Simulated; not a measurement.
# TiAsPd, relaxed, part 2 of 2

Aim: in TiAsPd, a borrowed structure type, volume estimated, relax cell and atoms at 5 GPa, then read levels, charges and fields where it ends.

DFT, r2SCAN, no spin polarisation, plane waves, PAW. Relaxing cell and atoms at 5 GPa. The steps go on from the part before.

## 3. More of the same log

The log, continued:

```text
relax step   3: F+E_penalty+E_count = -43071.09896573 eV  Δ(F+E_penalty+E_count) = -5.351e-1 eV  max|allowed force component| = 1.511e-1 eV/Å  Δτ_max = 0.0520 Å  P = +3.581 GPa  Ω = 138.090 Å³  energy of the carried Pulay correction = +1.022e-2 eV  (9 SCF iters, dr2 threshold 9.00e-7 eV, accepted)
[... 13 lines left out ...]
relax step   4: F+E_penalty+E_count = -43071.08523301 eV  Δ(F+E_penalty+E_count) = +1.373e-2 eV  max|allowed force component| = 1.062e-1 eV/Å  Δτ_max = 0.0217 Å  P = +5.035 GPa  Ω = 137.183 Å³  energy of the carried Pulay correction = +1.111e-2 eV  (8 SCF iters, dr2 threshold 9.00e-7 eV, accepted)
[... 10 lines left out ...]
relax step   5: F+E_penalty+E_count = -43071.08791091 eV  Δ(F+E_penalty+E_count) = -2.678e-3 eV  max|allowed force component| = 5.570e-3 eV/Å  Δτ_max = 0.0082 Å  P = +4.932 GPa  Ω = 137.224 Å³  energy of the carried Pulay correction = +1.107e-2 eV  (6 SCF iters, dr2 threshold 7.05e-7 eV, accepted)
[... 12 lines left out ...]
relax step   6: F+E_penalty+E_count = -43071.08585300 eV  Δ(F+E_penalty+E_count) = +2.058e-3 eV  max|allowed force component| = 4.741e-3 eV/Å  Δτ_max = 0.0022 Å  P = +5.037 GPa  Ω = 137.150 Å³  energy of the carried Pulay correction = +1.114e-2 eV  (7 SCF iters, dr2 threshold 5.35e-8 eV, accepted)
[... 11 lines left out ...]
relax step   7: F+E_penalty+E_count = -43071.08663794 eV  Δ(F+E_penalty+E_count) = -7.849e-4 eV  max|allowed force component| = 2.534e-4 eV/Å  Δτ_max = 0.0008 Å  P = +5.004 GPa  Ω = 137.176 Å³  energy of the carried Pulay correction = +1.111e-2 eV  (7 SCF iters, dr2 threshold 7.77e-9 eV, accepted)
Basis set: ecut = 500 eV, 3487 PW (Γ), exchange–correlation on 192×192×120 points (64 copies of the dense FFT grid, shifted against one another)
Initial wavefunctions: pseudopotential atomic-orbital guess (no wavefunctions were taken with the density)
iter 1 solved again at ethr=3.42e-8 eV; its pass at ethr=3.10e-3 eV (dr2=4.61e-5 eV) is discarded
SCF iter   1: F=-43071.077046 eV  HF=-43071.077012 eV  |F-HF|=3.43e-5  |Δ(HF+E_count)|=         —  Δρ=2.84e-4  dr2=1.37e-5  dr2_τ=1.21e-4  ethr=3.42e-8  ⟨swp⟩=3.8  Hψ=16495  notcnv=0
preconditioner: auto → Kerker (q_TF=auto, 2.721 Å⁻¹)  [metal: Δε(μ)=0.019 eV  Ē_g=6.628 eV  σ=0.100 eV  W_gap=0.05  n_scr=44 (ndim 8)  ℏωp=23.9 eV  f_vac=0.000  D(μ)=8.03/eV (n_scr^D=68)]
SCF iter   2: F=-43071.077049 eV  HF=-43071.077043 eV  |F-HF|=5.98e-6  |Δ(HF+E_count)|=   3.12e-5  Δρ=1.51e-4  dr2=5.28e-6  dr2_τ=4.81e-6  ethr=1.01e-8  ⟨swp⟩=2.0  Hψ=5363  notcnv=0
SCF iter   3: F=-43071.077044 eV  HF=-43071.077046 eV  |F-HF|=1.82e-6  |Δ(HF+E_count)|=   2.69e-6  Δρ=4.36e-5  dr2=2.47e-6  dr2_τ=4.65e-7  ethr=3.91e-9  ⟨swp⟩=2.0  Hψ=3786  notcnv=0
SCF iter   4: F=-43071.077046 eV  HF=-43071.077046 eV  |F-HF|=1.77e-9  |Δ(HF+E_count)|=   4.93e-8  Δρ=1.01e-5  dr2=7.58e-8  dr2_τ=2.58e-8  ethr=1.83e-9  ⟨swp⟩=2.0  Hψ=3462  notcnv=0
SCF iter   5: F=-43071.077046 eV  HF=-43071.077046 eV  |F-HF|=1.10e-8  |Δ(HF+E_count)|=   4.07e-8  Δρ=4.08e-6  dr2=7.38e-9  dr2_τ=2.73e-9  ethr=5.62e-11  ⟨swp⟩=2.0  Hψ=4178  notcnv=0
SCF iter   6: F=-43071.077046 eV  HF=-43071.077046 eV  |F-HF|=5.82e-10  |Δ(HF+E_count)|=   1.36e-8  Δρ=8.42e-7  dr2=1.42e-9  dr2_τ=5.63e-11  ethr=5.47e-12  ⟨swp⟩=2.0  Hψ=5079  notcnv=0
SCF iter   7: F=-43071.077046 eV  HF=-43071.077046 eV  |F-HF|=4.37e-11  |Δ(HF+E_count)|=  2.04e-10  Δρ=3.60e-7  dr2=2.71e-10  dr2_τ=5.97e-12  ethr=1.05e-12  ⟨swp⟩=2.0  Hψ=4697  notcnv=0
SCF iter   8: F=-43071.077046 eV  HF=-43071.077046 eV  |F-HF|=1.46e-11  |Δ(HF+E_count)|=  1.60e-10  Δρ=1.72e-7  dr2=5.99e-11  dr2_τ=1.94e-12  ethr=1.00e-12  ⟨swp⟩=5.5  Hψ=11394  notcnv=0
SCF 8 converged in 8 iterations: F = -43071.077046 eV  dr2 = 5.99e-11
relax step   8: F+E_penalty+E_count = -43071.07704616 eV  Δ(F+E_penalty+E_count) = +9.592e-3 eV  max|allowed force component| = 3.433e-4 eV/Å  Δτ_max = 0.0000 Å  P = +4.960 GPa  Ω = 137.176 Å³  stress off target by 4.81e-2 GPa  SCF on the basis re-selected at this cell (its energy is not comparable with the rows above)  (8 SCF iters)
basis re-selected at this cell: Δ(F+E_penalty+E_count) = +9.592e-3 eV, ΔP = -0.044 GPa vs the last step (what re-selecting the basis moved, of the pressure what is left beyond the Pulay correction that the steps carried, after the strain that the cell walked since its last selection, with what the two solves' SCF thresholds leave and, on support functions, any second-order correction that the steps lacked; it is no measure of the basis error at this ecutwfc). The dense FFT grid was sized anew with the basis: this SCF ran on 48×48×30 points, the steps before it on 50×50×30, so part of this shift can come from that change (see relax.cell in the input reference). This SCF's stress stands 4.81e-2 GPa from its target on what of the cell is left free (relax.cell.stress_tol is 5.00e-2 GPa) and its largest allowed force component is 3.43e-4 eV/Å (relax.f_tol is 1.00e-2 eV/Å): within both
SCF converged after 8 iterations
Free energy (F): -43071.077046 eV
Harris-Foulkes:  -43071.077046 eV  (|F-HF|=1.46e-11)
Internal energy: -43070.825135 eV  (E = F + TS)
E sigma→0 (E₀):  -43070.951090 eV
Entropy (-TS):   -0.251912 eV (-27.990 meV/atom)
Fermi energy:    17.833151 eV
--- Per-component energies (eV) ---
  E_band       = -1466.379575
  E_kinetic    = 2687.986457
  E_local      = -12367.368589  (includes V_loc(G=0)·N_el)
  E_nonlocal   = -1329.582474
  E_hartree    = 5873.270808
  E_xc         = -991.037088
  E_vxc        = -1363.961610  (∫ρ·V_xc dr)
  E_paw        = -20036.188866  (= ΣΔE_a)
  E_vpaw       = -933.748627  (= ΣTr[D̂ρ^β])
  E_aug_tail   = 0.000566  (compensation charges beyond the density's cutoff)
  E_vtau       = 93.753167  (kinetic-family band-sum trace: ∫τ·v_τ [+ j·A + Jᵃ·Aᵃ] dr)
  E_ewald      = -16901.417094
  E_core_change = -6.488854  (= ΣΔE_core)
  E_smearing   = -0.251912  (= −TS)
  E_closure    = 0.000000  (closes the sum)
  Σ components = -43071.077046   (vs F -43071.077046, Δ=0.00e0)
--- Forces (eV/Å), atoms counted from 1 ---
  atom   1  Pd     0.00034331    -0.00000000    -0.00000000
  atom   2  Pd    -0.00017166    -0.00029732     0.00000000
  atom   3  Pd    -0.00017166     0.00029732    -0.00000000
  atom   4  Ti     0.00001891    -0.00000000     0.00000000
  atom   5  Ti    -0.00000945    -0.00001637     0.00000000
  atom   6  Ti    -0.00000945     0.00001637    -0.00000000
  atom   7  As     0.00000000     0.00000000    -0.00000000
  atom   8  As     0.00000000    -0.00000000    -0.00000000
  atom   9  As    -0.00000000     0.00000000    -0.00000000
  max |Σ_I F_I| component: 3.61e-17 eV/Å
--- Stress (GPa, compression-positive) ---
        4.951897      -0.000000      -0.000000
       -0.000000       4.951897      -0.000000
       -0.000000      -0.000000       4.975815
  P = ⅓ Tr σ = 4.9599 GPa (49.599 kbar)
--- Band table (eV; the first three rows and the last of 35) ---
  k-point 0: bands = ["-70.1222", "-70.1164", "-70.1164", "-42.1684", "-42.1601", "-42.1601", "-35.1328", "-35.0868", "-35.0868", "-35.0498", "-35.0498", "-35.0458", "-34.9852", "-34.9766", "-34.9766", "-19.3475", "-19.3475", "-19.3461", "-19.3461", "-19.3168", "-19.3168", "-19.3092", "-19.3092", "-19.2972", "-19.2963", "-19.2740", "-19.2589", "-19.2589", "-19.2154", "-19.2154", "-17.4597", "-17.4194", "-17.3979", "-17.3979", "-17.3912", "-17.3912", "-17.3168", "-17.3168", "-17.3124", "3.5447", "4.9308", "5.1254", "10.9600", "10.9600", "11.3244", "11.4073", "11.4073", "12.3882", "12.3882", "12.4322", "12.6019", "12.8893", "12.8893", "13.4141", "13.4141", "13.7392", "13.8222", "13.8222", "14.5699", "14.5699", "15.2014", "15.4824", "16.2602", "16.7894", "16.7894", "16.7914", "17.7672", "17.7672", "17.8064", "17.8064", "18.7443", "18.7579", "18.8452", "18.8452", "19.0958", "19.3841", "19.3841", "19.6073", "20.3096", "21.4777", "21.4777"]
  k-point 1: bands = ["-70.1222", "-70.1164", "-70.1164", "-42.1682", "-42.1598", "-42.1598", "-35.1326", "-35.0868", "-35.0868", "-35.0497", "-35.0497", "-35.0457", "-34.9859", "-34.9773", "-34.9773", "-19.3478", "-19.3478", "-19.3461", "-19.3461", "-19.3161", "-19.3161", "-19.3101", "-19.3101", "-19.2965", "-19.2959", "-19.2736", "-19.2590", "-19.2590", "-19.2154", "-19.2154", "-17.4593", "-17.4239", "-17.4021", "-17.4021", "-17.3895", "-17.3895", "-17.3165", "-17.3165", "-17.3123", "3.6465", "4.9657", "5.1444", "11.0412", "11.0412", "11.2567", "11.4838", "11.4838", "12.3498", "12.3688", "12.3688", "12.5292", "12.9095", "12.9095", "13.3029", "13.3029", "13.7227", "13.7905", "13.7905", "14.7155", "14.7221", "14.7221", "15.4800", "16.0604", "16.7933", "16.7933", "17.1483", "17.5726", "17.5726", "18.0247", "18.0247", "18.3328", "18.7437", "18.7437", "18.8124", "18.9361", "19.4399", "19.4646", "19.4646", "21.1603", "21.4301", "21.4301"]
  k-point 2: bands = ["-70.1221", "-70.1163", "-70.1163", "-42.1678", "-42.1593", "-42.1593", "-35.1323", "-35.0870", "-35.0870", "-35.0496", "-35.0496", "-35.0456", "-34.9876", "-34.9791", "-34.9791", "-19.3486", "-19.3486", "-19.3458", "-19.3458", "-19.3144", "-19.3144", "-19.3124", "-19.3124", "-19.2947", "-19.2945", "-19.2727", "-19.2591", "-19.2591", "-19.2153", "-19.2153", "-17.4584", "-17.4355", "-17.4124", "-17.4124", "-17.3852", "-17.3852", "-17.3159", "-17.3159", "-17.3120", "3.9309", "5.0476", "5.1937", "11.0813", "11.2454", "11.2454", "11.6474", "11.6474", "11.9765", "12.2965", "12.2965", "12.3406", "13.0256", "13.0256", "13.1793", "13.1793", "13.6557", "13.7229", "13.7229", "14.1672", "15.0013", "15.0013", "15.4545", "15.6789", "16.6064", "16.6064", "16.9762", "17.5679", "17.5679", "17.8556", "18.1797", "18.1797", "18.5453", "18.5453", "18.9812", "19.2953", "19.5574", "19.6666", "19.6666", "20.7473", "21.2528", "21.2528"]
  k-point 34: bands = ["-70.1219", "-70.1163", "-70.1163", "-42.1626", "-42.1626", "-42.1585", "-35.1309", "-35.0871", "-35.0871", "-35.0504", "-35.0504", "-35.0439", "-34.9918", "-34.9821", "-34.9821", "-19.3504", "-19.3475", "-19.3475", "-19.3446", "-19.3170", "-19.3143", "-19.3143", "-19.3113", "-19.2916", "-19.2916", "-19.2711", "-19.2595", "-19.2595", "-19.2153", "-19.2153", "-17.4435", "-17.4435", "-17.4334", "-17.4163", "-17.4163", "-17.3661", "-17.3307", "-17.3111", "-17.3111", "5.0270", "5.0595", "5.0595", "9.9916", "10.9150", "10.9150", "11.6594", "11.6594", "11.6874", "12.3989", "12.3989", "12.4176", "13.4576", "13.5822", "13.6331", "13.6331", "13.8549", "13.8549", "14.2083", "14.4487", "14.4487", "14.8371", "14.8371", "14.9918", "15.3914", "15.3914", "16.5251", "17.9708", "18.3741", "18.3741", "18.5734", "18.5734", "18.6384", "19.0961", "19.0961", "19.2036", "20.1433", "20.2392", "20.2392", "20.6964", "20.6964", "21.2238"]
--- Relaxed structure (7 steps of the walk, 7 accepted, 1 SCFs on fresh bases) ---
  F+E_penalty+E_count = -43071.07704616 eV   max|allowed force component| = 3.433e-4 eV/Å   (the final SCF, on the basis selected at the relaxed cell)
  cell:  # Å, volume = 137.1757 Å³
    - [6.497230245613726, -2.7800209750513023e-7, -5.5424082413383905e-18]
    - [-3.248614882049984, 5.6267665859391425, 2.7712039152935434e-18]
    - [-3.1055271553839267e-18, 1.0407687034053771e-33, 3.752235511762598]
  atoms:
    - { symbol: Pd, position: [0.2625432550468313, -5.71732338337901e-19, 0.5] }
    - { symbol: Pd, position: [0.7374567449531687, 0.7374567449531687, 0.5] }
    - { symbol: Pd, position: [2.7994564162648466e-17, 0.26254325504683135, 0.5] }
    - { symbol: Ti, position: [0.5953442850265354, -2.8666109564147685e-19, 2.986733000611942e-19] }
    - { symbol: Ti, position: [0.40465571497346464, 0.40465571497346453, -1.4933666109802868e-19] }
    - { symbol: Ti, position: [-5.551115123125783e-17, 0.5953442850265352, -1.4933663896316546e-19] }
    - { symbol: As, position: [0.33333333333333326, 0.6666666666666665, 0.5] }
    - { symbol: As, position: [0.6666666666666665, 0.3333333333333332, 0.5] }
    - { symbol: As, position: [1.637643895828359e-20, -4.252472520812916e-19, 4.444478685873793e-34] }
--- Löwdin populations: 9 sites ---
  site symbol       q [e]
     0     Pd     17.2862
     1     Pd     17.2862
     2     Pd     17.2862
     3     Ti     11.5603
     4     Ti     11.5603
     5     Ti     11.5603
     6     As     15.7416
     7     As     15.7416
     8     As     15.8716
  spilling = 0.008190 (of n_electrons = 135.000000)
--- Bader charges: 9 sites ---
  site symbol  charge [e]  shift [e]
     0     Pd     -0.5676     0.0035
     1     Pd     -0.5676     0.0035
     2     Pd     -0.5676     0.0035
     3     Ti      1.4192     0.0033
     4     Ti      1.4192     0.0033
     5     Ti      1.4192     0.0033
     6     As     -0.9868     0.0001
     7     As     -0.9869     0.0001
     8     As     -0.5812     0.0005
  estimated error of the sums over rays = 6.3e-4 e
```

Run time: 3.4 min. Hardware: 2 threads of AMD EPYC 9R45 (Zen 5), shared host; peak memory 1 GiB.

Step by step:

| step | energy from step 1 (eV/cell) | largest force component (eV/Å) | pressure (GPa) | volume (Å³) |
| --- | --- | --- | --- | --- |
| 1 | 0.0000 | 0.3943 | -7.81 | 149.02 |
| 2 | 0.2624 | 0.4249 | 16.77 | 129.61 |
| 3 | -0.2727 | 0.1511 | 3.58 | 138.09 |
| 4 | -0.2590 | 0.1062 | 5.04 | 137.18 |
| 5 | -0.2616 | 0.0056 | 4.93 | 137.22 |
| 6 | -0.2596 | 0.0047 | 5.04 | 137.15 |
| 7 | -0.2604 | 0.0003 | 5.00 | 137.18 |
| 8 | -0.2508 | 0.0003 | 4.96 | 137.18 |

Step 1 is the start. Step 8 repeats the geometry before on a plane-wave basis chosen anew for that cell, so the energy can jump there without any move; the table keeps such jumps.

| input's cell | before | after | change |
| --- | --- | --- | --- |
| a (Å) | 6.747 | 6.497 | -3.7 % |
| b (Å) | 6.747 | 6.497 | -3.7 % |
| c (Å) | 3.780 | 3.752 | -0.7 % |
| volume (Å³/atom) | 16.56 | 15.24 | -7.9 % |

The largest move, 0.06 Å, apart from the change of the cell, is shared by several atoms, Ti5 among them.

At a target of 5 GPa the walk lowers the enthalpy E + PV, so the energy alone may rise.

## 4. Density of states

Counts of states in windows (eV from the Fermi level; tetrahedra), total and projected:

| from | to | total | As p | Pd d | Ti d |
| --- | --- | --- | --- | --- | --- |
| -8.0 | -7.0 | 2.55 | 1.32 | 0.72 | 0.18 |
| -7.0 | -6.0 | 7.12 | 2.91 | 3.20 | 0.37 |
| -6.0 | -5.0 | 8.31 | 2.92 | 4.60 | 0.56 |
| -5.0 | -4.0 | 10.40 | 0.65 | 8.61 | 0.76 |
| -4.0 | -3.0 | 7.44 | 1.06 | 5.21 | 0.75 |
| -3.0 | -2.0 | 6.05 | 1.68 | 2.52 | 1.45 |
| -2.0 | -1.0 | 5.32 | 1.09 | 1.99 | 1.92 |
| -1.0 | 0.0 | 3.38 | 0.27 | 0.45 | 2.42 |
| 0.0 | 1.0 | 9.00 | 0.32 | 0.80 | 7.39 |
| 1.0 | 2.0 | 8.49 | 0.59 | 0.38 | 6.93 |

The bands computed are complete only to about 2.7 eV above the Fermi level.

## 5. Charges

By element, from the tables in the log (a charge is positive for electrons lost): Löwdin charges also hold the electrons that the projection spills.

| element | atoms | Bader charge (e) | Bader volume (Å³) | Löwdin charge (e) |
| --- | --- | --- | --- | --- |
| Pd | 3 | -0.57 | 17.0 | +0.71 |
| Ti | 3 | +1.42 | 10.6 | +0.44 |
| As | 3 | -0.99 to -0.58 | 16.1 to 19.1 | -0.87 to -0.74 |

The Löwdin projection spills 0.8 % of the electrons and depends on the orbitals chosen; where it disagrees with Bader's partition, neither is an observable.

## 6. Fields in real space

Maps in the plane spanned by b and c at height 0.000 along a (axes of the input's cell), one cell: b runs left to right (20 points from zero), c bottom to top (11 points), 90° apart. Near the nuclei they are pseudo-fields.

Valence density. Ten steps from '0' (0.12 e/Å³) to '9' (34.00 e/Å³), finer at the low end (step k begins (100^(k/10) - 1)/99 of the way up):
```
86310000014666311136
33111100001343100113
11112332100000000011
00135664100000000000
00147776210000000000
00147776210000000000
00135664100000000000
11112332100000000011
33111100001343100113
86310000014666311136
98410000015776411148
```

ELF. Ten even steps from '0' (0.01) to '9' (0.69):
```
24885223228858727984
78853234412797216888
77524654431111124577
43247776432111233334
22277457533222332222
22277457533222332222
43247776432111233334
77524654431111124577
78853234412797216888
24885223228858727984
52786322139305927972
```

Atoms within 0.2 Å of the plane, in fractions of b and c: Pd at (0.26, 0.50), Ti at (0.60, 1.00), As at (1.00, 0.00).

Along short contacts, where the density is least:

| contact | length (Å) | minimum at (fraction) | density (e/Å³) | ELF |
| --- | --- | --- | --- | --- |
| Ti4–As9 | 2.629 | 0.45 | 0.338 | 0.28 |
| Pd1–Ti4 | 2.863 | 0.55 | 0.220 | 0.20 |

```
fraction  Ti4–As9  Pd1–Ti4
     0.2        5     6.34
     0.3     1.26      1.4
     0.4    0.393    0.426
     0.5    0.352    0.242
     0.6    0.507    0.241
     0.7     1.04    0.726
     0.8     5.16     4.03
```

(Smooth valence density in e/Å³ at fractions of each contact.)

## 7. What came out

This closing draws on all 2 parts.

| quantity | value |
| --- | --- |
| moves | 6 |
| largest move | 0.06 Å (Ti) |
| space group (0.01 Å), before / after | P-62m / P-62m |
| cell | a = 6.497 Å, b = 6.497 Å, c = 3.752 Å, α = 90.00°, β = 90.00°, γ = 120.00° |
| volume | 15.24 Å³/atom (-7.9 %) |
| pressure at the end | 4.96 GPa |
| character | metal |
| density of states, mean within 0.25 eV of the Fermi level | 7.5 per eV per cell |
| Bader charges | Pd -0.57, Ti +1.42, As -0.99 to -0.58 e |

The volume shrank by 7.9 %, and the largest move of an atom is 0.06 Å apart from the change of the cell. The run held to 12 symmetry operations, so a lower structure without them is not ruled out. It is a metal; within 0.25 eV of the Fermi level the density of states averages 7.5 per eV per cell, mostly Ti d (80 %). Ti loses most charge (+1.42 e on average) and As gains most (-0.85 e).
